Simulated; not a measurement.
# PRu3: a trial structure relaxed, part 3 of 3

Aim: relax PRu3 from this start, Na3As type (P6_3/mmc, No. 194), and see where it ends.

DFT PBE, scalar-relativistic, plane waves, PAW. Earlier steps stand in the parts before.

## 4. Full relaxation (candidate A)


File input.yaml:

```yaml
crystal:
  lattice:
    - [4.1738045456, 0.0, 0.0]
    - [-2.0869022728, 3.6146207669, 0.0]
    - [0.0, 0.0, 7.522416894]
  atoms:
    - { symbol: P, position: [0.3333333333, 0.6666666667, 0.25] }
    - { symbol: P, position: [0.6666666667, 0.3333333333, 0.75] }
    - { symbol: Ru, position: [0.0, 0.0, 0.25] }
    - { symbol: Ru, position: [0.0, 0.0, 0.75] }
    - { symbol: Ru, position: [0.3333333333, 0.6666666667, 0.5472920806] }
    - { symbol: Ru, position: [0.6666666667, 0.3333333333, 0.0472920806] }
    - { symbol: Ru, position: [0.3333333333, 0.6666666667, 0.9527079194] }
    - { symbol: Ru, position: [0.6666666667, 0.3333333333, 0.4527079194] }
basis:
  ecutwfc: 420
kpoints:
  mp_grid: { grid: [12, 12, 6] }
hamiltonian:
  xc: pbe
scf:
  occupations: { method: gaussian, width: 0.1 }
output:
  forces: true
  stress: true
  eigenvalues: true
relax:
  adjacent_minimum: "off"
  f_tol: 0.01
  max_steps: 80
  cell: { stress_tol: 0.05 }
```

Launch:

```console
dft run input.yaml --threads 1 --pin off --max-ram 2560MiB --backend cpu --events-out ev --progress --plain --runs-dir out
```

What it wrote:

```text
Warning: RAYON_NUM_THREADS=1 ignored (pool sized by the plan → 1); use --threads N
Engine: dft, x86_64-unknown-linux-gnu
Pseudopotentials: kind: paw
Pseudopotential: P, paw, valence charge 5, recommended cutoff 420 eV (normal), P.paw
Pseudopotential: Ru, paw, valence charge 16, recommended cutoff 420 eV (normal), Ru.paw
Functional definition: PBE
  parameter kappa = 0.804
  parameter beta = 0.06672455060314922
  exchange = pbe_x(kappa = kappa, mu = beta*pi^2/3)
  correlation = pbe_c(beta = beta)
Crystal: 8 atoms, lattice volume = 113.489 Å³
Basis set: ecut = 420 eV, 2215 PW (Γ), exchange–correlation on 60×60×108 points (8 copies of the dense FFT grid, shifted against one another)
Bands: 64, of which v1, the nominal top of the filled ones, is band 53 counted from 1 (52 counted from 0)
Symmetry: 24 space group operations
Space group: P63/mmc (ITA 194), of the structure as read, at distance tolerance 4.8e-5 Å
k-points: 76 of 864
Non-local potential: P, projectors of the file, l = 0: 2, l = 1: 2, l = 2: 2
Non-local potential: Ru, projectors of the file, l = 0: 3, l = 1: 2, l = 2: 2, l = 3: 1
PAW form: soft (Blöchl's): semilocal exchange-correlation on the pseudo side does not see the compensation charge
PAW one-centre angular grid: P, 110 points (default); XC on 64 Gauss nodes
PAW one-centre angular grid: Ru, 590 points (default); XC on 64 Gauss nodes
Initial density: superposition of atomic densities (neutral atoms: chi_scale 0, normalization atom), corrected by the library's trained network
Initial wavefunctions: pseudopotential atomic-orbital guess
Functional: x = pbe(κ = 0.804, μ = 0.2195149727645171), c = pbe(β = 0.06672455060314922)
SCF iter   1: F=—  HF=-36781.972919 eV  |F-HF|=—  |Δ(HF+E_count)|=         —  Δρ=1.12e-2  dr2=1.15e-1  ethr=1.77e-3  ⟨swp⟩=5.3  Hψ=16989  notcnv=0
preconditioner: auto → Kerker (q_TF=auto, 2.697 Å⁻¹)  [metal: Δε(μ)=0.008 eV  Ē_g=5.660 eV  σ=0.100 eV  W_gap=0.04  n_scr=36 (ndim 8)  ℏωp=26.5 eV  f_vac=0.000  D(μ)=9.75/eV (n_scr^D=134)]
SCF iter   2: F=—  HF=-36781.970361 eV  |F-HF|=—  |Δ(HF+E_count)|=   2.56e-3  Δρ=5.40e-3  dr2=2.44e-2  ethr=1.09e-4  ⟨swp⟩=1.0  Hψ=5624  notcnv=0
SCF iter   3: F=—  HF=-36781.970896 eV  |F-HF|=—  |Δ(HF+E_count)|=   5.35e-4  Δρ=8.70e-4  dr2=7.52e-4  ethr=2.30e-5  ⟨swp⟩=1.1  Hψ=4650  notcnv=0
SCF iter   4: F=—  HF=-36781.970926 eV  |F-HF|=—  |Δ(HF+E_count)|=   3.00e-5  Δρ=1.71e-4  dr2=5.87e-5  ethr=7.09e-7  ⟨swp⟩=2.5  Hψ=8412  notcnv=0
SCF iter   5: F=—  HF=-36781.970863 eV  |F-HF|=—  |Δ(HF+E_count)|=   6.26e-5  Δρ=5.99e-5  dr2=5.00e-6  ethr=5.54e-8  ⟨swp⟩=2.0  Hψ=7021  notcnv=0
SCF iter   6: F=—  HF=-36781.970862 eV  |F-HF|=—  |Δ(HF+E_count)|=   7.16e-7  Δρ=1.67e-5  dr2=3.70e-7  ethr=4.71e-9  ⟨swp⟩=2.1  Hψ=6582  notcnv=0
SCF iter   7: F=-36781.970862 eV  HF=-36781.970862 eV  |F-HF|=3.66e-9  |Δ(HF+E_count)|=   2.95e-8  Δρ=4.06e-6  dr2=1.46e-8  ethr=9.43e-11  ⟨swp⟩=8.0  Hψ=17717  notcnv=0
SCF 1 converged in 7 iterations: F = -36781.970862 eV  dr2 = 1.46e-8
relax step   1: F+E_penalty+E_count = -36781.97086228 eV  Δ(F+E_penalty+E_count) = +0.000e0 eV  max|allowed force component| = 4.351e-2 eV/Å  Δτ_max = 0.0000 Å  P = -0.323 GPa  Ω = 113.489 Å³  (7 SCF iters, dr2 threshold 1.00e-7 eV, accepted)
Crystal: 8 atoms, lattice volume = 113.291 Å³
Initial density: handed on by an earlier stage of this run
Initial wavefunctions: those handed on with the density
iter 1 solved again at ethr=1.88e-6 eV; its pass at ethr=3.10e-3 eV (dr2=1.99e-3 eV) is discarded
SCF iter   1: F=—  HF=-36781.975941 eV  |F-HF|=—  |Δ(HF+E_count)|=         —  Δρ=1.11e-3  dr2=1.67e-3  ethr=1.88e-6  ⟨swp⟩=2.9  Hψ=21608  notcnv=0
preconditioner: auto → Kerker (q_TF=auto, 2.698 Å⁻¹)  [metal: Δε(μ)=0.007 eV  Ē_g=5.672 eV  σ=0.100 eV  W_gap=0.04  n_scr=36 (ndim 8)  ℏωp=26.6 eV  f_vac=0.000  D(μ)=9.68/eV (n_scr^D=134)]
SCF iter   2: F=—  HF=-36781.975796 eV  |F-HF|=—  |Δ(HF+E_count)|=   1.44e-4  Δρ=5.58e-4  dr2=4.51e-4  ethr=1.58e-6  ⟨swp⟩=1.0  Hψ=4864  notcnv=0
SCF iter   3: F=—  HF=-36781.975673 eV  |F-HF|=—  |Δ(HF+E_count)|=   1.24e-4  Δρ=8.46e-5  dr2=1.18e-5  ethr=4.25e-7  ⟨swp⟩=1.4  Hψ=4902  notcnv=0
iter 4 did not close the SCF: its close was put off for the readings that it lacked (scf_convergence_deferred on its scf_iter line)
SCF iter   4: F=-36781.975671 eV  HF=-36781.975671 eV  |F-HF|=1.53e-7  |Δ(HF+E_count)|=   1.28e-6  Δρ=1.76e-5  dr2=2.87e-7  ethr=1.11e-8  ⟨swp⟩=2.2  Hψ=6469  notcnv=0
iter 5 did not close the SCF: its close was put off for the readings that it lacked (scf_convergence_deferred on its scf_iter line)
SCF iter   5: F=-36781.975671 eV  HF=-36781.975671 eV  |F-HF|=1.25e-8  |Δ(HF+E_count)|=   2.11e-8  Δρ=3.50e-6  dr2=1.85e-8  ethr=2.71e-10  ⟨swp⟩=2.1  Hψ=7972  notcnv=0
SCF iter   6: F=-36781.975671 eV  HF=-36781.975671 eV  |F-HF|=6.55e-11  |Δ(HF+E_count)|=   2.51e-9  Δρ=6.89e-7  dr2=4.10e-10  ethr=1.74e-11  ⟨swp⟩=1.9  Hψ=13682  notcnv=0
SCF 2 converged in 6 iterations: F = -36781.975671 eV  dr2 = 4.10e-10
relax step   2: F+E_penalty+E_count = -36781.97567139 eV  Δ(F+E_penalty+E_count) = -4.809e-3 eV  max|allowed force component| = 4.736e-2 eV/Å  Δτ_max = 0.0024 Å  P = +0.214 GPa  Ω = 113.291 Å³  energy of the carried Pulay correction = +7.828e-5 eV  (6 SCF iters, dr2 threshold 8.00e-7 eV, accepted)
Crystal: 8 atoms, lattice volume = 113.844 Å³
Basis set: ecut = 420 eV, 2221 PW (Γ), exchange–correlation on 60×60×108 points (8 copies of the dense FFT grid, shifted against one another)
iter 1 solved again at ethr=1.28e-5 eV; its pass at ethr=3.10e-3 eV (dr2=1.36e-2 eV) is discarded
SCF iter   1: F=—  HF=-36781.982205 eV  |F-HF|=—  |Δ(HF+E_count)|=         —  Δρ=3.30e-3  dr2=1.41e-2  ethr=1.28e-5  ⟨swp⟩=2.0  Hψ=23050  notcnv=0
preconditioner: auto → Kerker (q_TF=auto, 2.696 Å⁻¹)  [metal: Δε(μ)=0.013 eV  Ē_g=5.649 eV  σ=0.100 eV  W_gap=0.07  n_scr=36 (ndim 8)  ℏωp=26.5 eV  f_vac=0.000  D(μ)=9.66/eV (n_scr^D=134)]
SCF iter   2: F=—  HF=-36781.980771 eV  |F-HF|=—  |Δ(HF+E_count)|=   1.43e-3  Δρ=1.66e-3  dr2=3.67e-3  ethr=1.28e-5  ⟨swp⟩=1.0  Hψ=4864  notcnv=0
SCF iter   3: F=—  HF=-36781.980186 eV  |F-HF|=—  |Δ(HF+E_count)|=   5.85e-4  Δρ=2.65e-4  dr2=8.60e-5  ethr=3.47e-6  ⟨swp⟩=2.0  Hψ=5264  notcnv=0
SCF iter   4: F=—  HF=-36781.980087 eV  |F-HF|=—  |Δ(HF+E_count)|=   9.90e-5  Δρ=5.18e-5  dr2=2.77e-6  ethr=8.11e-8  ⟨swp⟩=2.1  Hψ=6969  notcnv=0
iter 5 did not close the SCF: its close was put off for the readings that it lacked (scf_convergence_deferred on its scf_iter line)
SCF iter   5: F=-36781.980087 eV  HF=-36781.980087 eV  |F-HF|=1.19e-7  |Δ(HF+E_count)|=   2.84e-7  Δρ=1.33e-5  dr2=2.13e-7  ethr=2.62e-9  ⟨swp⟩=2.0  Hψ=8432  notcnv=0
SCF iter   6: F=-36781.980087 eV  HF=-36781.980087 eV  |F-HF|=1.10e-8  |Δ(HF+E_count)|=   4.04e-8  Δρ=3.77e-6  dr2=2.12e-8  ethr=2.01e-10  ⟨swp⟩=1.9  Hψ=16057  notcnv=0
SCF 3 converged in 6 iterations: F = -36781.980087 eV  dr2 = 2.12e-8
relax step   3: F+E_penalty+E_count = -36781.98008691 eV  Δ(F+E_penalty+E_count) = -4.416e-3 eV  max|allowed force component| = 7.145e-3 eV/Å  Δτ_max = 0.0089 Å  P = -0.450 GPa  Ω = 113.844 Å³  energy of the carried Pulay correction = -1.402e-4 eV  (6 SCF iters, dr2 threshold 8.00e-7 eV, accepted)
[... 13 lines left out ...]
relax step   4: F+E_penalty+E_count = -36781.98072875 eV  Δ(F+E_penalty+E_count) = -6.418e-4 eV  max|allowed force component| = 9.931e-3 eV/Å  Δτ_max = 0.0037 Å  P = +0.124 GPa  Ω = 113.479 Å³  energy of the carried Pulay correction = +3.656e-6 eV  (6 SCF iters, dr2 threshold 7.26e-7 eV, accepted)
[... 12 lines left out ...]
relax step   5: F+E_penalty+E_count = -36781.98075331 eV  Δ(F+E_penalty+E_count) = -2.455e-5 eV  max|allowed force component| = 1.047e-3 eV/Å  Δτ_max = 0.0006 Å  P = -0.007 GPa  Ω = 113.553 Å³  energy of the carried Pulay correction = -2.532e-5 eV  (6 SCF iters, dr2 threshold 6.45e-8 eV, accepted)
Initial wavefunctions: pseudopotential atomic-orbital guess (no wavefunctions were taken with the density)
iter 1 solved again at ethr=1.38e-7 eV; its pass at ethr=3.10e-3 eV (dr2=1.47e-4 eV) is discarded
SCF iter   1: F=—  HF=-36781.980747 eV  |F-HF|=—  |Δ(HF+E_count)|=         —  Δρ=4.29e-5  dr2=3.14e-7  ethr=1.38e-7  ⟨swp⟩=3.0  Hψ=30829  notcnv=0
SCF iter   2: F=—  HF=-36781.980658 eV  |F-HF|=—  |Δ(HF+E_count)|=   8.88e-5  Δρ=1.98e-5  dr2=5.74e-8  ethr=2.96e-10  ⟨swp⟩=2.4  Hψ=8236  notcnv=0
SCF iter   3: F=—  HF=-36781.980658 eV  |F-HF|=—  |Δ(HF+E_count)|=   1.49e-7  Δρ=2.89e-6  dr2=2.03e-9  ethr=5.41e-11  ⟨swp⟩=3.0  Hψ=9648  notcnv=0
iter 4 did not close the SCF: its close was put off for the readings that it lacked (scf_convergence_deferred on its scf_iter line)
SCF iter   4: F=-36781.980658 eV  HF=-36781.980658 eV  |F-HF|=1.46e-11  |Δ(HF+E_count)|=   3.73e-9  Δρ=2.21e-7  dr2=1.19e-11  ethr=1.92e-12  ⟨swp⟩=2.0  Hψ=6970  notcnv=0
iter 5 did not close the SCF: its close was put off for the readings that it lacked (scf_convergence_deferred on its scf_iter line)
SCF iter   5: F=-36781.980658 eV  HF=-36781.980658 eV  |F-HF|=1.46e-11  |Δ(HF+E_count)|=    0.00e0  Δρ=5.26e-8  dr2=1.12e-12  ethr=1.00e-12  ⟨swp⟩=1.0  Hψ=4864  notcnv=0
iter 6 did not close the SCF: its close was put off for the readings that it lacked (scf_convergence_deferred on its scf_iter line)
SCF iter   6: F=-36781.980658 eV  HF=-36781.980658 eV  |F-HF|=7.28e-12  |Δ(HF+E_count)|=    0.00e0  Δρ=8.71e-9  dr2=1.24e-13  ethr=1.00e-12  ⟨swp⟩=1.0  Hψ=4864  notcnv=0
iter 7 did not close the SCF: its close was put off for the readings that it lacked (scf_convergence_deferred on its scf_iter line)
SCF iter   7: F=-36781.980658 eV  HF=-36781.980658 eV  |F-HF|=7.28e-12  |Δ(HF+E_count)|=    0.00e0  Δρ=2.85e-9  dr2=9.15e-15  ethr=1.00e-12  ⟨swp⟩=1.0  Hψ=4864  notcnv=0
SCF iter   8: F=-36781.980658 eV  HF=-36781.980658 eV  |F-HF|=0.00e0  |Δ(HF+E_count)|=  7.28e-12  Δρ=8.18e-10  dr2=9.72e-16  ethr=1.00e-12  ⟨swp⟩=2.0  Hψ=10760  notcnv=0
SCF 6 converged in 8 iterations: F = -36781.980658 eV  dr2 = 9.72e-16
relax step   6: F+E_penalty+E_count = -36781.98065835 eV  Δ(F+E_penalty+E_count) = +9.496e-5 eV  max|allowed force component| = 1.034e-3 eV/Å  Δτ_max = 0.0000 Å  P = -0.004 GPa  Ω = 113.553 Å³  stress off target by 1.41e-2 GPa  SCF on the basis re-selected at this cell (its energy is not comparable with the rows above)  (8 SCF iters)
basis re-selected at this cell: Δ(F+E_penalty+E_count) = +9.496e-5 eV, ΔP = +0.003 GPa vs the last step (what re-selecting the basis moved, of the pressure what is left beyond the Pulay correction that the steps carried, after the strain that the cell walked since its last selection, with what the two solves' SCF thresholds leave and, on support functions, any second-order correction that the steps lacked; it is no measure of the basis error at this ecutwfc). This SCF's stress stands 1.41e-2 GPa from its target on what of the cell is left free (relax.cell.stress_tol is 5.00e-2 GPa) and its largest allowed force component is 1.03e-3 eV/Å (relax.f_tol is 1.00e-2 eV/Å): within both
SCF converged after 8 iterations
Free energy (F): -36781.980658 eV
Harris-Foulkes:  -36781.980658 eV  (|F-HF|=0.00e0)
Internal energy: -36781.932494 eV  (E = F + TS)
E sigma→0 (E₀):  -36781.956576 eV
Entropy (-TS):   -0.048164 eV (-6.021 meV/atom)
Fermi energy:    19.374006 eV
--- Per-component energies (eV) ---
  E_band       = -554.265968
  E_kinetic    = 3245.068939
  E_local      = -9218.857848  (includes V_loc(G=0)·N_el)
  E_nonlocal   = 2135.492862
  E_hartree    = 3098.296565
  E_xc         = -1268.264885
  E_vxc        = -1559.575157  (∫ρ·V_xc dr)
  E_paw        = -21908.501941  (= ΣΔE_a)
  E_vpaw       = -1352.986852  (= ΣTr[D̂ρ^β])
  E_aug_tail   = -0.001043  (compensation charges beyond the density's cutoff)
  E_ewald      = -12865.165143
  E_smearing   = -0.048164  (= −TS)
  E_closure    = 0.000000  (closes the sum)
  Σ components = -36781.980658   (vs F -36781.980658, Δ=0.00e0)
--- Forces (eV/Å), atoms counted from 1 ---
  atom   1  P     -0.00000000     0.00000000    -0.00000000
  atom   2  P     -0.00000000    -0.00000000     0.00000000
  atom   3  Ru     0.00000000     0.00000000     0.00000000
  atom   4  Ru     0.00000000    -0.00000000    -0.00000000
  atom   5  Ru     0.00000000    -0.00000000    -0.00103445
  atom   6  Ru     0.00000000     0.00000000    -0.00103445
  atom   7  Ru     0.00000000    -0.00000000     0.00103445
  atom   8  Ru     0.00000000     0.00000000     0.00103445
  max |Σ_I F_I| component: 6.94e-17 eV/Å
--- Stress (GPa, compression-positive) ---
        0.000970       0.000000       0.000000
        0.000000       0.000970      -0.000000
        0.000000      -0.000000      -0.014075
  P = ⅓ Tr σ = -0.0040 GPa (-0.040 kbar)
--- Band table (eV; the first three rows and the last of 76) ---
  k-point 0: bands = ["-53.3728", "-53.3665", "-53.1640", "-53.1579", "-52.8027", "-52.8026", "-23.6557", "-23.6557", "-23.6422", "-23.6422", "-23.3551", "-23.3066", "-23.2990", "-23.2405", "-23.0753", "-23.0753", "-22.9944", "-22.9944", "-22.9098", "-22.9098", "-22.8419", "-22.8419", "-22.7241", "-22.6967", "6.6883", "7.5823", "12.8450", "12.8450", "13.1598", "14.1165", "14.1165", "14.2417", "14.6641", "15.1233", "15.1233", "15.5747", "15.5747", "15.8026", "16.0623", "16.0623", "16.4480", "17.0641", "17.0641", "17.3647", "17.3647", "18.7232", "18.8186", "18.8186", "19.2408", "19.2408", "19.5038", "19.5038", "19.6176", "20.1298", "20.1298", "20.6812", "20.6812", "20.7262", "23.0648", "23.2636", "23.2636", "23.2980", "23.2980", "23.5731"]
  k-point 1: bands = ["-53.3724", "-53.3670", "-53.1636", "-53.1583", "-52.8027", "-52.8026", "-23.6548", "-23.6548", "-23.6432", "-23.6432", "-23.3533", "-23.3173", "-23.2876", "-23.2429", "-23.0713", "-23.0713", "-23.0031", "-23.0031", "-22.9018", "-22.9018", "-22.8450", "-22.8450", "-22.7222", "-22.6985", "6.7427", "7.5165", "12.9006", "12.9006", "13.1763", "13.9596", "13.9596", "14.0827", "14.7657", "15.2091", "15.2091", "15.5595", "15.5595", "15.6800", "16.1288", "16.1288", "16.7563", "16.9857", "16.9857", "17.4679", "17.4679", "18.7386", "18.7399", "18.7399", "19.2863", "19.2863", "19.5068", "19.5068", "19.6340", "20.1401", "20.1401", "20.6275", "20.6275", "20.7579", "22.5160", "23.2704", "23.2704", "23.3011", "23.3011", "23.4452"]
  k-point 2: bands = ["-53.3712", "-53.3681", "-53.1625", "-53.1594", "-52.8027", "-52.8027", "-23.6524", "-23.6524", "-23.6457", "-23.6457", "-23.3483", "-23.3297", "-23.2733", "-23.2497", "-23.0599", "-23.0599", "-23.0222", "-23.0222", "-22.8851", "-22.8851", "-22.8539", "-22.8539", "-22.7173", "-22.7036", "6.8950", "7.3413", "13.0634", "13.0634", "13.2653", "13.6410", "13.6410", "13.7731", "14.9619", "15.3438", "15.3438", "15.4527", "15.5156", "15.5156", "16.3074", "16.3074", "16.7895", "16.7895", "17.4600", "17.7499", "17.7499", "18.4929", "18.4929", "18.6709", "19.3963", "19.3963", "19.5080", "19.5080", "19.7009", "20.1912", "20.1912", "20.4738", "20.4866", "20.4866", "22.1386", "23.0710", "23.2860", "23.2860", "23.3048", "23.3048"]
  k-point 75: bands = ["-53.2671", "-53.2671", "-53.2629", "-53.2629", "-52.8044", "-52.8044", "-23.7443", "-23.7443", "-23.5045", "-23.5045", "-23.4990", "-23.4990", "-23.1819", "-23.1819", "-23.1281", "-23.1281", "-22.9245", "-22.9245", "-22.8860", "-22.8860", "-22.8781", "-22.8781", "-22.6933", "-22.6933", "7.8781", "7.8781", "13.2024", "13.2024", "13.2144", "13.2144", "14.2634", "14.2634", "14.8871", "14.8871", "15.1378", "15.1378", "16.6335", "16.6335", "16.8860", "16.8860", "17.2345", "17.2345", "17.3835", "17.3835", "17.8613", "17.8613", "17.8858", "17.8858", "18.2459", "18.2459", "19.3583", "19.3583", "19.4216", "19.4216", "19.7801", "19.7801", "19.8499", "19.8499", "20.4955", "20.4955", "22.2058", "22.2058", "24.7402", "24.7402"]
--- Relaxed structure (5 steps of the walk, 5 accepted, 1 SCFs on fresh bases) ---
  F+E_penalty+E_count = -36781.98065835 eV   max|allowed force component| = 1.034e-3 eV/Å   (the final SCF, on the basis selected at the relaxed cell)
  cell:  # Å, volume = 113.5527 Å³
    - [4.145096784189143, 1.3835895252482212e-34, 0.0]
    - [-2.0725483920945713, 3.58975911625298, 0.0]
    - [0.0, 0.0, 7.631282941405285]
  atoms:
    - { symbol: P, position: [0.3333333333333333, 0.6666666666666666, 0.25] }
    - { symbol: P, position: [0.6666666666666666, 0.3333333333333333, 0.7500000000000002] }
    - { symbol: Ru, position: [-4.193099370620452e-34, -6.735134824138015e-34, 0.25] }
    - { symbol: Ru, position: [1.9214409089101735e-34, 6.762885688679169e-34, 0.7500000000000002] }
    - { symbol: Ru, position: [0.3333333333333333, 0.6666666666666666, 0.5462040497151175] }
    - { symbol: Ru, position: [0.6666666666666666, 0.3333333333333333, 0.04620404971511738] }
    - { symbol: Ru, position: [0.3333333333333333, 0.6666666666666666, 0.9537959502848827] }
    - { symbol: Ru, position: [0.6666666666666666, 0.3333333333333333, 0.45379595028488273] }
```

Run time: 96 s. Hardware: 1 thread of Intel Xeon 6975P-C (Granite Rapids), shared host; peak memory 0.68 GiB.

The steps of the relaxation:

```csv
step,E - E(step 1) (eV/cell),largest force component (eV/Å),pressure (GPa),volume (Å³)
1,0.0000,0.0435,-0.32,113.49
2,-0.0048,0.0474,0.21,113.29
3,-0.0092,0.0071,-0.45,113.84
4,-0.0099,0.0099,0.12,113.48
5,-0.0099,0.0010,-0.01,113.55
6,-0.0098,0.0010,0.00,113.55
```

Step 1 is the start. Step 6 repeats the geometry before it on a plane-wave basis chosen anew for that cell, so its energy need not be comparable with the rows above.

|  | before | after | change |
| --- | --- | --- | --- |
| a (Å) | 4.174 | 4.145 | -0.7 % |
| b (Å) | 4.174 | 4.145 | -0.7 % |
| c (Å) | 7.522 | 7.631 | +1.4 % |
| volume (Å³/atom) | 14.19 | 14.19 | +0.1 % |
| shortest distance (Å) | 2.236 | 2.260 | +1.1 % |
| space group (0.01 Å) | P6_3/mmc | P6_3/mmc | same |

Forces and stress were held to the start's 24 operations: a distortion of lower symmetry was not tested.

## 5. What came out

The summary covers parts 1 to 3.

Formation energies count from the elements, computed with the same settings in runs not shown here.

Rows marked E are candidates relaxed earlier by the same steps.

| candidate | start | space group at the end | atoms | volume (Å³/atom) | energy above the lowest (meV/atom) | gap on the mesh (eV) | formation energy (eV/atom) |
| --- | --- | --- | --- | --- | --- | --- | --- |
| A | Na3As type (P6_3/mmc, No. 194) | P6_3/mmc | 8 | 14.19 | 0.0 | 0.00 | +0.192 |
| E1 | Cu3Au (L1_2) type (Pm-3m, No. 221) | Pm-3m | 4 | 13.42 | 48.0 | 0.00 | +0.240 |

What this shows: The lowest is A, in P6_3/mmc; E1 follows 48 meV/atom higher. Other structures, not tried here, may lie lower. The lowest formation energy here, +0.19 eV/atom, is positive, so the elements lie lower than the structures tried; another structure of the compound can lie lower.
